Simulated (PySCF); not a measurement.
**MoSCl2O (SMILES [O]=[Mo](=[S])([Cl])[Cl]) at 6 levels**

We compute a comparison of 6 runs (HF/3-21G, HF/def2-SVP, B3LYP/STO-3G, PBE0/def2-SVP, r2SCAN/def2-TZVP, MP2/def2-SVP) of MoSCl2O. 

The calculation is run with PySCF 2.14.0.

### 1 Starting point

MoSCl2O has 5 atoms, charge 0, and is taken as a singlet. As SMILES, `[O]=[Mo](=[S])([Cl])[Cl]`. The coordinates come from a PBE0-D4/def2-TZVP relaxation.

Bond lengths: O1–Mo2 1.658 Å, Mo2–S3 2.094 Å, Mo2–Cl4 2.236 Å, Mo2–Cl5 2.236 Å. Angles: O1–Mo2–S3 107.4°, O1–Mo2–Cl4 109.4°, O1–Mo2–Cl5 109.4°, S3–Mo2–Cl4 109.0°, S3–Mo2–Cl5 109.0°, Cl4–Mo2–Cl5 112.6°.

### 2 Energy and forces at HF/3-21G (run 1)

Contents of job.py:

```python
import pyscf.grad
from pyscf import gto, scf

mol = gto.M(
    atom='''
O    0.007100  -0.082800   1.739000
Mo   0.008500  -0.017100   0.082100
S    1.496700  -1.325200  -0.594200
Cl  -1.972800  -0.707800  -0.690000
Cl   0.510300   2.059200  -0.578200
''',
    max_memory=1860,
    charge=0,
    spin=0,
    verbose=4,
    basis='3-21g',
)

mf = scf.RHF(mol)
mf.conv_tol = 1e-10
mf.kernel()
if not mf.converged:
    mf = mf.newton().run(mf.mo_coeff, mf.mo_occ)

etot = mf.e_tot
print(f'total energy: {etot:.8f} hartree')
grad = mf.Gradients().kernel()
mf.analyze()
```

On the command line:

```
$ OMP_NUM_THREADS=1 python job.py
```

The log of the run:

```text
PySCF version 2.14.0

[... 104 lines left out ...]
MO #4   energy= -103.033346322672  occ= 2
[... 15 lines left out ...]
MO #20  energy= -9.79908527516947  occ= 2
[... 15 lines left out ...]
MO #36  energy= -1.12300986299508  occ= 2
[... 15 lines left out ...]
MO #52  energy= -0.0719870895185326 occ= 0
[... 15 lines left out ...]
MO #68  energy= 0.760670182416231  occ= 0
[... 15 lines left out ...]
MO #84  energy= 3.09650768451117   occ= 0
[... 92 lines left out ...]
Dipole moment(X, Y, Z, Debye):  0.82226, -0.72731, -0.26506
```

It took 18 s on 1 thread of Intel Xeon at 2.50GHz (Skylake/Cascade Lake), shared host; peak memory 0.17 GiB.

### 3 Energy and gradient at HF/def2-SVP (core potential) (run 2)

Contents of calc.py:

```python
from pyscf import gto

mol = gto.M(
    atom='''
O    0.007100  -0.082800   1.739000
Mo   0.008500  -0.017100   0.082100
S    1.496700  -1.325200  -0.594200
Cl  -1.972800  -0.707800  -0.690000
Cl   0.510300   2.059200  -0.578200
''',
    basis='def2-svp',
    max_memory=1860,
    spin=0,
    verbose=4,
    ecp={'Mo': 'def2-svp'},
)

hf = mol.RHF()
hf.conv_tol = 1e-10
hf.kernel()
if not hf.converged:
    hf = hf.newton().run(hf.mo_coeff, hf.mo_occ)

etot = hf.e_tot
print(f'total energy: {etot:.8f} hartree')
grad = hf.nuc_grad_method().kernel()
dip = hf.dip_moment()
pop, q = hf.mulliken_pop()
```

On the command line:

```
$ OMP_NUM_THREADS=1 python calc.py
```

The log of the run:

```text
PySCF version 2.14.0

[... 75 lines left out ...]
converged SCF energy = -1458.52344116778
total energy: -1458.52344117 hartree
[... 11 lines left out ...]
Dipole moment(X, Y, Z, Debye):  0.01107,  0.03565, -1.13168
[... 105 lines left out ...]
charge of    4Cl =     -0.24868
```

Wall time 26 s (1 thread of Intel Xeon at 2.50GHz (Skylake/Cascade Lake), shared host); peak memory 0.21 GiB.

Runs 3 to 4 aren't shown in full; the table further down has their settings and results.

### 4 Energy and gradient at r2SCAN/def2-TZVP (core potential) (run 5)

Contents of mol.xyz:

```xyz
5
Cl2MoOS
O      0.007100    -0.082800     1.739000
Mo     0.008500    -0.017100     0.082100
S      1.496700    -1.325200    -0.594200
Cl    -1.972800    -0.707800    -0.690000
Cl     0.510300     2.059200    -0.578200
```

Contents of run.py:

```python
from pyscf import gto, dft

mol = gto.M(
    atom='mol.xyz',
    charge=0,
    max_memory=1860,
    basis='def2-tzvp',
    verbose=3,
    spin=0,
    ecp={'Mo': 'def2-svp'},
)

calc0 = dft.RKS(mol, xc='r2scan')
calc0.conv_tol = 1e-10
calc0.grids.level = 5
calc0.kernel()
if not calc0.converged:
    calc0 = calc0.newton().run(calc0.mo_coeff, calc0.mo_occ)

etot = calc0.e_tot
print('E(%s) = %.9f' % ('R2SCAN', etot))
grad = calc0.nuc_grad_method().kernel()
calc0.analyze()
```

On the command line:

```
$ OMP_NUM_THREADS=1 python run.py
```

The log of the run:

```text
converged SCF energy = -1462.23883515935
[... 36 lines left out ...]
MO #27  energy= -0.413725512153629 occ= 2
[... 30 lines left out ...]
MO #58  energy= 0.304033333507028  occ= 0
[... 30 lines left out ...]
MO #89  energy= 1.17489542869414   occ= 0
[... 30 lines left out ...]
MO #120 energy= 1.86315753942029   occ= 0
[... 30 lines left out ...]
MO #151 energy= 2.97948911556975   occ= 0
[... 30 lines left out ...]
MO #182 energy= 85.6834434526094   occ= 0
[... 1 line left out ...]
WARN: Weak orthogonality for localized orbitals 4.2248498189116625e-08

 ** Mulliken atomic charges  **
charge of    0O =     -1.09672
charge of    1Mo =      3.04610
charge of    2S =     -0.79489
charge of    3Cl =     -0.57448
charge of    4Cl =     -0.58001
Dipole moment(X, Y, Z, Debye): -0.23645,  0.24331, -0.77482
```

Wall time 5.2 min (1 thread of Intel Xeon at 2.50GHz (Skylake/Cascade Lake), shared host); peak memory 2.5 GiB.

### 5 Energy and forces at MP2/def2-SVP (core potential) (run 6)

Contents of input.py:

```python
from pyscf import gto, scf, mp

molecule = gto.M(
    atom='''
O        0.007100      -0.082800       1.739000
Mo       0.008500      -0.017100       0.082100
S        1.496700      -1.325200      -0.594200
Cl      -1.972800      -0.707800      -0.690000
Cl       0.510300       2.059200      -0.578200
''',
    verbose=4,
    charge=0,
    max_memory=1860,
    basis='def2-svp',
    ecp={'Mo': 'def2-svp'},
)

hf = scf.RHF(molecule)
hf.conv_tol = 1e-10
hf.kernel()
if not hf.converged:
    hf = hf.newton().run(hf.mo_coeff, hf.mo_occ)

pt = mp.MP2(hf, frozen=16).run()
etot = pt.e_tot
print('Final energy', etot)
grad = pt.nuc_grad_method().kernel()
dip = hf.dip_moment()
pop, q = hf.mulliken_pop()
```

On the command line:

```
$ OMP_NUM_THREADS=1 python input.py
```

The log of the run:

```text
PySCF version 2.14.0

[... 75 lines left out ...]
converged SCF energy = -1458.52344116778
[... 8 lines left out ...]
Final energy -1459.5905053429483
[... 8 lines left out ...]
Dipole moment(X, Y, Z, Debye):  0.01107,  0.03565, -1.13168
[... 105 lines left out ...]
charge of    4Cl =     -0.24868
```

It took 53 s on 1 thread of Intel Xeon at 2.50GHz (Skylake/Cascade Lake), shared host; peak memory 1.1 GiB.

### 6 The series

| run | level | core potential | integration grid | frozen core orbitals | energy (Eh) | dipole moment (D) of the reference | HOMO energy (eV) | LUMO energy (eV) | wall time |
| --- | --- | --- | --- | --- | --- | --- | --- | --- | --- |
| 1 | HF/3-21G | – | – | – | -5341.209647 | 1.13 | -11.86 | -2.12 | 18 s |
| 2 | HF/def2-SVP (core potential) | def2-svp | – | – | -1458.523441 | 1.13 | -11.38 | -0.81 | 26 s |
| 3 | B3LYP/STO-3G | – | 5 | – | -5316.425034 | 1.66 | -5.03 | -0.89 | 48 s |
| 4 | PBE0/def2-SVP (core potential) | def2-svp | 5 | – | -1461.196413 | 0.89 | -8.43 | -3.96 | 66 s |
| 5 | r2SCAN/def2-TZVP (core potential) | def2-svp | 5 | – | -1462.238835 | 0.85 | -7.45 | -4.62 | 5.2 min |
| 6 | MP2/def2-SVP (core potential) | def2-svp | – | 16 | -1459.590505 | 1.13 | -11.38 | -0.81 | 53 s |

### 7 Summary of results

```
                                           quantity           value
                                run 6: total energy  -1459.59051 Eh
        run 6: dipole moment (Hartree–Fock density)          1.13 D
         run 6: HOMO energy (Hartree–Fock orbitals)       -11.38 eV
         run 6: LUMO energy (Hartree–Fock orbitals)        -0.81 eV
       run 6: HOMO–LUMO gap (Hartree–Fock orbitals)        10.57 eV
run 6: correlation energy (16 core orbitals frozen)     -1067.1 mEh
                    run 6: largest force on an atom      3.358 eV/Å
```

Among the runs that give it from their own density at one geometry, the dipole moment runs from 0.85 D (r2SCAN/def2-TZVP) to 1.66 D (B3LYP/STO-3G). The two ends differ in method and basis and treatment of relativity. Among the like runs compared (one geometry, species and surroundings), the HOMO–LUMO gap runs from 2.83 eV (r2SCAN/def2-TZVP) to 10.57 eV (HF/def2-SVP). The two ends differ in method and basis. Totals of different functionals can't be ranked against each other. Some runs of one species differ in core potentials or relativity; totals across that change don't compare. In run 3 the basis is minimal, so dipoles, gaps and forces are rough. In runs 1, 3 relativity is left out where basis or elements ask for it. All runs together took 8.7 min, the longest 5.2 min.
